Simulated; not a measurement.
**MnPd (P4/mmm): energies of magnetic orders**

Computed with an electronic-structure code (DFT PBE, scalar-relativistic, plane waves, PAW, unless a step's input says otherwise).

## Step 1: Starting point

Symmetry: P4/mmm, No. 123, tetragonal system. The conventional cell has a = 3.006 Å, b = 3.006 Å, c = 3.360 Å, α = 90.00°, β = 90.00°, γ = 90.00°. Mn (site symmetry 4/mmm) is surrounded by 8 Pd at 2.71 Å and 4 Mn at 3.01 Å. Around Pd (site symmetry 4/mmm) lie 8 Mn at 2.71 Å and 4 Pd at 3.01 Å.

As a file:

```cif
data_structure
_symmetry_space_group_name_H-M 'P4/mmm'
_symmetry_Int_Tables_number 123
_cell_length_a 3.0056
_cell_length_b 3.0056
_cell_length_c 3.3604
_cell_angle_alpha 90.000
_cell_angle_beta 90.000
_cell_angle_gamma 90.000
_cell_volume 30.36
loop_
_atom_site_label
_atom_site_type_symbol
_atom_site_symmetry_multiplicity
_atom_site_Wyckoff_symbol
_atom_site_fract_x
_atom_site_fract_y
_atom_site_fract_z
_atom_site_occupancy
Mn1 Mn 1 a 0.00000 0.00000 0.00000 1
Pd1 Pd 1 d 0.50000 0.50000 0.50000 1
```

This cell comes from an earlier session at PBE: 15.179 Å³/atom at 0.02 GPa, on a 16×16×12 mesh.

## Step 2: Ferromagnetic, larger cell

The input, input.yaml:

```yaml
crystal:
  lattice:
    - [3.005646839, 3.005646839, 0.0]
    - [-3.005646839, 3.005646839, 0.0]
    - [0.0, 0.0, 3.3603582068]
  atoms:
    - { symbol: Mn, position: [0.0, 0.0, 0.0], spin: 3.5 }
    - { symbol: Pd, position: [0.5, 0.0, 0.5] }
    - { symbol: Mn, position: [0.5, 0.5, 0.0], spin: 3.5 }
    - { symbol: Pd, position: [1.0, 0.5, 0.5] }
basis:
  ecutwfc: 420
  ecutrho_ratio: 4
kpoints:
  mp_grid: { grid: [8, 8, 10] }
hamiltonian:
  xc: pbe
scf:
  occupations: { method: gaussian, width: 0.05 }
  lower_state_search: "off"
output:
  forces: true
  stress: true
  eigenvalues: true
  populations: true
magnetization:
  spin_polarized: true
```

The run is started by

```bash
dft run input.yaml --threads 2 --pin off --max-ram 5120MiB --backend cpu --events-out ev --progress --plain --runs-dir out
```

Q: Estimate wall time and peak memory on 2 threads of Intel Xeon at 2.50GHz (Skylake/Cascade Lake), shared host.

About 62 s, with a peak of 0.6 GiB.
